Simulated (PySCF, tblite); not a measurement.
# C₅H₁₁B: Lewis adducts, part 3 of 4

tblite 0.8.0 and PySCF 2.14.0. Atoms count from 0.

## (15) Infrared spectrum with GFN2-xTB

Job settings and geometry (Å):

```
{"job": {"kind": "ir", "xc": "GFN2-xTB", "basis": "xTB"}, "charge": 0, "multiplicity": 1}
B     -0.317401     1.666761     0.081987
C     -1.353021     0.486993    -0.406532
C     -1.087569    -0.806354     0.358319
C      0.309643    -1.370186     0.062797
C      1.334763    -0.287190    -0.291390
C      1.119984     0.989447     0.516246
H     -0.224130     2.568085    -0.691733
H     -2.396761     0.781543    -0.266985
H     -1.223113     0.301169    -1.473258
H     -1.837054    -1.564554     0.109228
H     -1.181738    -0.605606     1.429708
H      0.251903    -2.078433    -0.767706
H      0.656403    -1.928014     0.937122
H      1.254866    -0.041177    -1.351827
H      2.340725    -0.685462    -0.124421
H      1.951608     1.672796     0.333602
H      1.149739     0.737686     1.580094
N     -0.892278     2.236843     1.303868
C     -1.336464     2.583552     2.307405
C     -1.892975     3.035127     3.546446
H     -2.900985     2.635882     3.662999
H     -1.274783     2.693249     4.377077
H     -1.935534     4.124630     3.558757
```

Standard output:

```text
mode    cm-1     km/mol
  1      25.7      0.08
  2      39.3      2.67
  3      64.1      3.22
  4     101.5      1.38
  5     190.6      0.35
  6     244.3      0.07
  7     277.6      1.94
  8     291.0      0.68
  9     349.2      1.79
 10     386.3      3.14
 11     404.8      0.89
 12     477.1      1.93
 13     547.5      0.79
 14     666.1     12.42
 15     773.4      6.77
 16     791.7      5.31
 17     845.2      3.52
 18     852.0      3.99
 19     884.7      1.21
 20     908.6      7.42
 21     963.5      9.21
 22     977.1     16.66
 23     998.9     12.05
 24    1004.5      5.24
 25    1011.6      3.18
 26    1035.7     14.24
 27    1056.8    169.48
 28    1079.1     12.12
 29    1093.2     27.33
 30    1113.2      2.58
 31    1163.3      3.08
 32    1179.9      0.95
 33    1209.4      0.36
 34    1223.9      0.06
 35    1264.1      0.42
 36    1296.7      6.34
 37    1301.2      8.44
 38    1346.5      1.10
 39    1354.9      1.50
 40    1361.3      8.73
 41    1370.1     23.55
 42    1417.0     14.06
 43    1417.5     13.90
 44    1494.2      0.69
 45    1501.9      0.26
 46    1508.1      0.92
 47    1510.1      0.67
 48    1522.2      0.49
 49    2372.5     89.71
 50    2436.5    188.82
 51    2919.5     47.26
 52    2928.0     61.00
 53    2941.4     24.16
 54    2942.5      9.09
 55    2948.1    144.56
 56    2956.0     89.39
 57    2968.1    110.04
 58    2974.5     90.20
 59    2981.6     67.83
 60    2992.6    137.31
 61    3001.0      1.66
 62    3001.6      1.21
 63    3007.8      4.87
ZPE 521.982  H(298)-E 552.104  G(298)-E 429.335 kJ/mol  S 411.77 J/(mol K)
```

Hardware: 1 thread of Intel Xeon Platinum 8488C, shared host.

Which atoms move in the most intense modes:

```tsv
cm⁻¹	km/mol	atoms
1057	169.5	H6 22 %, N17 18 %, C19 16 %
2372	89.7	C18 58 %, N17 39 %
2436	188.8	H6 92 %
2948	144.6	H7 33 %, H12 25 %, H11 11 %
2956	89.4	H10 40 %, H7 18 %, H11 17 %
2968	110.0	H11 49 %, H12 36 %
2974	90.2	H15 73 %, H16 15 %
2993	137.3	H8 78 %
```

## (16) Optimising the geometry at PBE0-D3(BJ)/ma-def2-SVP

This step treats C₇H₁₄BN, `CC#[N+][BH-]1CCCCC1`.

Settings changed since step 15:

```diff
@@ -1,2 +1,2 @@
-{"job": {"kind": "ir", "xc": "GFN2-xTB", "basis": "xTB"}, "charge": 0, "multiplicity": 1}
+{"job": {"xc": "PBE0", "basis": "ma-def2-SVP", "d3": "d3bj", "grid": 1, "kind": "geom"}, "charge": 0, "multiplicity": 1}
 B     -0.317401     1.666761     0.081987
```

Standard output:

```text
step   0  E = -354.09758438  max force = 0.026380
step   1  E = -354.10231523  max force = 0.003432
step   2  E = -354.10244050  max force = 0.001716
step   3  E = -354.10248941  max force = 0.000684
step   4  E = -354.10251056  max force = 0.000689
step   5  E = -354.10252404  max force = 0.000408
optimisation converged
```

It took 2.5 min on 1 thread of Intel Xeon Platinum 8488C, shared host; peak memory 1.1 GiB.

Along the way:

```tsv
step	energy from step 0 (eV)	largest force component (eV/Å)
0	0.0000	1.3565
1	-0.1287	0.1765
2	-0.1321	0.0882
3	-0.1335	0.0352
4	-0.1340	0.0354
5	-0.1344	0.0210
```

Distances of close pairs at the start and the end, largest changes first:

```tsv
bond	before (Å)	after (Å)	change (Å)
B0–N17	1.466	1.553	+0.087
B0–H6	1.192	1.231	+0.040
C18–C19	1.431	1.447	+0.015
C1–H8	1.091	1.105	+0.014
C5–H16	1.094	1.108	+0.014
C4–H13	1.092	1.104	+0.013
C2–H10	1.094	1.106	+0.012
C1–H7	1.093	1.105	+0.011
```

The end geometry stands in the next job.

```tsv
at the end point	value
point group (found at 0.08 Å tolerance)	C1
rotational constants (GHz, main isotopes)	3.208, 0.841, 0.775
dipole moment (D)	7.19
```

## (17) Single point (C7H14BN): wB97X-D3(BJ)/ma-def2-SVP

Geometry: PBE0-D3(BJ)/ma-def2-SVP.

Job settings and geometry (Å):

```
{"job": {"kind": "sp", "xc": "wB97X", "basis": "ma-def2-SVP", "d3": "d3bj", "grid": 2}, "charge": 0, "multiplicity": 1}
B     -0.328043     1.565397     0.134768
C     -1.363542     0.402265    -0.358549
C     -1.044710    -0.916559     0.340356
C      0.356761    -1.433256    -0.023087
C      1.366072    -0.311378    -0.308287
C      1.118955     0.923576     0.555869
H     -0.244402     2.509981    -0.650427
H     -2.418673     0.689981    -0.203010
H     -1.252190     0.280955    -1.450826
H     -1.791920    -1.698464     0.116812
H     -1.103487    -0.762539     1.434360
H      0.291417    -2.091491    -0.906735
H      0.731356    -2.070825     0.796908
H      1.294087    -0.015066    -1.369799
H      2.390869    -0.702312    -0.180731
H      1.937209     1.652800     0.434183
H      1.135419     0.621776     1.621516
N     -0.938518     2.216882     1.405174
C     -1.388294     2.684865     2.355436
C     -1.955580     3.283111     3.544055
H     -2.987481     2.931004     3.685891
H     -1.359496     3.006315     4.425549
H     -1.961951     4.378277     3.445953
```

Standard output:

```text
coarse grid: 18432 points
cycle   1  E = -354.5854404923  dE =  1.443e+00  |g| = 5.385e-01  |ddm| = 6.324e+00
cycle   2  E = -354.5741817964  dE =  1.126e-02  |g| = 6.993e-01  |ddm| = 1.752e+00
cycle   3  E = -354.6794012606  dE = -1.052e-01  |g| = 8.423e-02  |ddm| = 8.862e-01
cycle   4  E = -354.6808340671  dE = -1.433e-03  |g| = 5.180e-02  |ddm| = 2.072e-01
cycle   5  E = -354.6814395911  dE = -6.055e-04  |g| = 5.225e-03  |ddm| = 8.797e-02
cycle   6  E = -354.6814484464  dE = -8.855e-06  |g| = 2.102e-03  |ddm| = 2.165e-02
final grid: 175864 points
cycle   7  E = -354.7180868185  dE = -3.607e-05  |g| = 3.959e-03  |ddm| = 8.723e-02
cycle   8  E = -354.7180886847  dE = -1.866e-06  |g| = 3.153e-03  |ddm| = 1.702e-02
cycle   9  E = -354.7180911168  dE = -2.432e-06  |g| = 3.286e-04  |ddm| = 5.595e-03
cycle  10  E = -354.7180911342  dE = -1.740e-08  |g| = 2.645e-04  |ddm| = 1.336e-03
cycle  11  E = -354.7180911482  dE = -1.398e-08  |g| = 6.863e-05  |ddm| = 4.359e-04
cycle  12  E = -354.7180911494  dE = -1.208e-09  |g| = 1.241e-05  |ddm| = 1.576e-04
converged SCF energy = -354.7180911494
```

Wall time 27 s (1 thread of Intel Xeon Platinum 8488C, shared host); peak memory 1.1 GiB.

## (18) Relaxing the molecule with GFN2-xTB

This step treats C7H17BO, `B1CCCCC1.COC`.

Job settings and geometry (Å):

```
{"job": {"kind": "relax", "xc": "GFN2-xTB", "basis": "xTB"}, "charge": 0, "multiplicity": 1}
B     -0.335500     1.560000    -0.179500
C     -1.400700     0.452500    -0.537800
C     -1.092200    -0.843500     0.277200
C      0.306400    -1.369600     0.043900
C      1.393900    -0.310800    -0.112200
C      1.004000     1.076200     0.405200
H     -0.597700     2.746100    -0.369100
H     -2.423600     0.788700    -0.404400
H     -1.255900     0.258100    -1.607200
H     -1.852000    -1.627800     0.044300
H     -1.263300    -0.617600     1.338700
H      0.307900    -2.055900    -0.815300
H      0.551600    -2.027400     0.937800
H      1.622900    -0.199300    -1.208300
H      2.334200    -0.637500     0.326200
H      1.829600     1.804800     0.316600
H      0.835400     1.031900     1.513800
O     -0.869400     2.093100     1.210300
C     -0.042800     2.268800     2.334600
C     -2.181400     2.472100     1.458800
H      0.965400     1.961100     2.046900
H     -0.005300     3.323000     2.662200
H     -0.365900     1.657000     3.202000
H     -2.661800     1.844600     2.249400
H     -2.755700     2.316200     0.525800
H     -2.299000     3.533200     1.744800
```

Standard output:

```text
step      E/eV     max force
  0    -783.78245    5.217
  1    -785.00823    3.190
  2    -785.88122    1.624
  3    -786.29363    1.138
  4    -786.51716    0.878
  5    -786.63380    0.765
  6    -786.76004    0.735
  7    -786.86283    0.818
  8    -786.93946    0.687
  9    -786.98733    0.433
 10    -787.02061    0.432
 11    -787.05692    0.499
 12    -787.09521    0.466
 13    -787.12617    0.356
 14    -787.15203    0.322
 15    -787.17666    0.310
 16    -787.19809    0.330
 17    -787.21433    0.217
 18    -787.22604    0.210
 19    -787.23600    0.198
 20    -787.24481    0.216
 21    -787.25101    0.153
 22    -787.25520    0.118
 23    -787.25889    0.116
 24    -787.26280    0.147
 25    -787.26711    0.162
 26    -787.27157    0.146
 27    -787.27589    0.116
 28    -787.28034    0.131
 29    -787.28541    0.162
 30    -787.29106    0.168
 31    -787.29678    0.181
 32    -787.30211    0.161
 33    -787.30690    0.142
 34    -787.31119    0.133
 35    -787.31498    0.129
 36    -787.31853    0.142
 37    -787.32232    0.140
 38    -787.32648    0.148
 39    -787.33051    0.148
 40    -787.33412    0.117
 41    -787.33755    0.140
 42    -787.34110    0.116
 43    -787.34452    0.128
 44    -787.34720    0.103
 45    -787.34917    0.095
 46    -787.35099    0.098
 47    -787.35309    0.103
 48    -787.35550    0.109
 49    -787.35819    0.103
 50    -787.36117    0.134
 51    -787.36421    0.161
 52    -787.36781    0.152
 53    -787.37247    0.146
 54    -787.37789    0.133
 55    -787.38311    0.145
 56    -787.39091    0.152
 57    -787.39780    0.206
 58    -787.39777    0.305
 59    -787.40726    0.167
 60    -787.41117    0.152
 61    -787.42179    0.149
 62    -787.42614    0.170
 63    -787.43301    0.125
 64    -787.43716    0.138
 65    -787.44098    0.121
 66    -787.44318    0.161
 67    -787.44566    0.114
 68    -787.44791    0.074
 69    -787.44980    0.074
 70    -787.45189    0.085
 71    -787.45332    0.073
 72    -787.45452    0.061
 73    -787.45547    0.056
 74    -787.45630    0.063
 75    -787.45704    0.056
 76    -787.45768    0.042
 77    -787.45819    0.045
 78    -787.45875    0.045
 79    -787.45933    0.048
 80    -787.45991    0.043
 81    -787.46039    0.049
 82    -787.46088    0.057
 83    -787.46144    0.052
 84    -787.46205    0.040
 85    -787.46242    0.037
 86    -787.46273    0.040
 87    -787.46307    0.044
 88    -787.46343    0.044
 89    -787.46374    0.040
 90    -787.46398    0.034
 91    -787.46424    0.032
 92    -787.46461    0.044
 93    -787.46509    0.055
 94    -787.46561    0.052
 95    -787.46610    0.042
 96    -787.46658    0.042
 97    -787.46710    0.043
 98    -787.46767    0.055
 99    -787.46826    0.053
100    -787.46886    0.069
101    -787.46950    0.070
102    -787.47009    0.045
103    -787.47055    0.047
104    -787.47095    0.041
105    -787.47137    0.062
106    -787.47188    0.066
107    -787.47240    0.047
108    -787.47283    0.036
109    -787.47318    0.036
110    -787.47356    0.061
111    -787.47405    0.063
112    -787.47459    0.041
113    -787.47493    0.038
114    -787.47516    0.032
115    -787.47532    0.027
116    -787.47542    0.017
117    -787.47548    0.016
118    -787.47552    0.015
119    -787.47557    0.013
120    -787.47561    0.013
121    -787.47565    0.012
122    -787.47569    0.013
123    -787.47573    0.013
124    -787.47577    0.014
125    -787.47581    0.014
126    -787.47584    0.011
127    -787.47588    0.013
128    -787.47593    0.013
129    -787.47597    0.015
130    -787.47601    0.015
131    -787.47605    0.015
132    -787.47610    0.014
133    -787.47615    0.013
134    -787.47621    0.014
135    -787.47626    0.017
136    -787.47632    0.017
137    -787.47639    0.020
138    -787.47648    0.018
139    -787.47657    0.019
140    -787.47664    0.019
141    -787.47668    0.016
142    -787.47672    0.014
143    -787.47675    0.013
144    -787.47678    0.014
145    -787.47681    0.010
146    -787.47683    0.010
147    -787.47685    0.010
148    -787.47688    0.011
149    -787.47692    0.013
150    -787.47696    0.016
151    -787.47701    0.012
152    -787.47705    0.012
153    -787.47710    0.013
154    -787.47715    0.015
155    -787.47721    0.016
156    -787.47727    0.017
157    -787.47733    0.014
158    -787.47739    0.019
159    -787.47745    0.021
160    -787.47752    0.024
161    -787.47760    0.016
162    -787.47769    0.021
163    -787.47779    0.024
164    -787.47790    0.024
165    -787.47803    0.023
166    -787.47817    0.024
167    -787.47833    0.025
168    -787.47848    0.027
169    -787.47865    0.029
170    -787.47885    0.026
171    -787.47909    0.029
172    -787.47931    0.029
173    -787.47947    0.036
174    -787.47956    0.029
175    -787.47975    0.028
176    -787.47998    0.031
177    -787.48011    0.032
178    -787.48024    0.024
179    -787.48036    0.026
180    -787.48053    0.022
181    -787.48071    0.020
182    -787.48088    0.022
183    -787.48101    0.025
184    -787.48114    0.023
185    -787.48126    0.025
186    -787.48136    0.019
187    -787.48144    0.019
188    -787.48152    0.014
189    -787.48158    0.012
190    -787.48162    0.011
191    -787.48166    0.012
192    -787.48168    0.009
```

Hardware: 1 thread of Intel Xeon Platinum 8488C, shared host.

Along the way: (not every step is listed)

```tsv
step	energy from step 0 (eV)	largest force (eV/Å)
0	0.0000	5.2170
1	-1.2258	3.1898
2	-2.0988	1.6243
3	-2.5112	1.1383
4	-2.7347	0.8780
5	-2.8513	0.7652
6	-2.9776	0.7346
7	-3.0804	0.8184
8	-3.1570	0.6870
25	-3.4847	0.1615
42	-3.5586	0.1159
59	-3.6248	0.1670
76	-3.6752	0.0421
93	-3.6826	0.0547
110	-3.6911	0.0613
127	-3.6934	0.0126
144	-3.6943	0.0139
161	-3.6952	0.0156
178	-3.6978	0.0239
187	-3.6990	0.0192
188	-3.6991	0.0136
189	-3.6991	0.0123
190	-3.6992	0.0111
191	-3.6992	0.0120
192	-3.6992	0.0087
```

Close pairs (by a distance rule), those that changed most:

```tsv
bond	before (Å)	after (Å)	change (Å)
B0–O17	1.581	1.746	+0.164
B0–C5	1.540	1.625	+0.085
C3–H12	1.137	1.093	-0.043
B0–H6	1.229	1.192	-0.038
B0–C1	1.578	1.615	+0.037
C4–H13	1.125	1.092	-0.033
C1–C2	1.562	1.529	-0.033
C5–H16	1.122	1.094	-0.028
```

The end geometry stands in the next job.

## (19) Harmonic vibrations with GFN2-xTB

Job settings and geometry (Å):

```
{"job": {"kind": "ir", "xc": "GFN2-xTB", "basis": "xTB"}, "charge": 0, "multiplicity": 1}
B     -0.249502     1.533707     0.232130
C     -1.236601     0.523961    -0.551149
C     -1.125823    -0.888832     0.023227
C      0.271490    -1.480136    -0.212992
C      1.366744    -0.413901    -0.324634
C      1.123501     0.760084     0.626466
H     -0.146033     2.619035    -0.249480
H     -2.284832     0.832671    -0.564647
H     -0.935999     0.492010    -1.601126
H     -1.875025    -1.553907    -0.417270
H     -1.323943    -0.844316     1.097385
H      0.269376    -2.071837    -1.132171
H      0.511466    -2.161722     0.607481
H      1.401254    -0.029205    -1.345873
H      2.335129    -0.881466    -0.121665
H      2.004218     1.408615     0.597847
H      1.064774     0.352878     1.640463
O     -0.951901     1.883443     1.791662
C     -0.183890     2.871520     2.451677
C     -2.320854     2.237608     1.753106
H      0.852609     2.547914     2.427393
H     -0.268694     3.840932     1.950775
H     -0.519339     2.965904     3.488801
H     -2.663054     2.492775     2.760127
H     -2.873801     1.374132     1.393668
H     -2.492377     3.086035     1.083547
```

Standard output:

```text
mode    cm-1     km/mol
  1      47.8      1.35
  2      71.8      1.48
  3     144.2      0.36
  4     166.6      0.80
  5     210.3      2.65
  6     215.0      0.15
  7     238.4      8.47
  8     276.7      2.74
  9     297.8      2.08
 10     333.5     10.93
 11     394.0      7.07
 12     427.7     16.66
 13     463.7     26.18
 14     500.8     45.12
 15     550.5      1.19
 16     777.1     22.50
 17     790.6      8.57
 18     832.2     14.57
 19     864.7      9.96
 20     893.5      3.73
 21     913.4      6.87
 22     938.5     84.66
 23     971.9      2.72
 24     991.2     53.84
 25    1015.0      6.41
 26    1052.3     14.95
 27    1059.4     88.45
 28    1084.6      2.89
 29    1100.9      7.66
 30    1105.7     37.64
 31    1113.9     13.90
 32    1137.1     35.89
 33    1159.8      8.20
 34    1170.7      8.66
 35    1195.8     25.75
 36    1207.8      1.06
 37    1210.1      7.37
 38    1237.1      2.02
 39    1267.4      0.49
 40    1312.9      1.03
 41    1319.8      5.13
 42    1347.7      1.59
 43    1355.6      2.23
 44    1362.8      6.34
 45    1396.0      0.49
 46    1407.0      2.94
 47    1456.4      2.47
 48    1464.0      8.06
 49    1466.9      8.06
 50    1474.3     12.76
 51    1496.0      0.50
 52    1504.7      1.36
 53    1509.9      0.54
 54    1516.9      1.32
 55    1532.9      1.76
 56    2434.1    243.72
 57    2925.4     40.96
 58    2931.6     60.21
 59    2934.4     65.56
 60    2945.1     19.76
 61    2948.2     55.05
 62    2949.3     35.77
 63    2952.6     26.03
 64    2955.6    155.79
 65    2960.8    112.26
 66    2961.4      4.32
 67    2965.9     40.56
 68    2969.2     98.60
 69    2977.5     68.13
 70    2985.4    158.96
 71    3056.2      3.29
 72    3064.3      3.10
ZPE 611.712  H(298)-E 642.551  G(298)-E 519.974 kJ/mol  S 411.12 J/(mol K)
```

The strongest bands and the atoms that carry them (share of the mass-weighted mode):

```tsv
cm⁻¹	km/mol	atoms
938	84.7	C19 27 %, C18 26 %, O17 23 %, H20 11 %
1059	88.5	H6 28 %, H8 12 %
2434	243.7	H6 93 %
2956	155.8	H15 40 %, H16 36 %
2961	112.3	H10 37 %, H11 25 %, H22 12 %
2969	98.6	H12 39 %, H11 26 %, H10 16 %
2978	68.1	H13 57 %, H8 15 %, H7 11 %
2985	159.0	H8 55 %, H13 20 %, H7 14 %
```

[end of part 3 of 4]
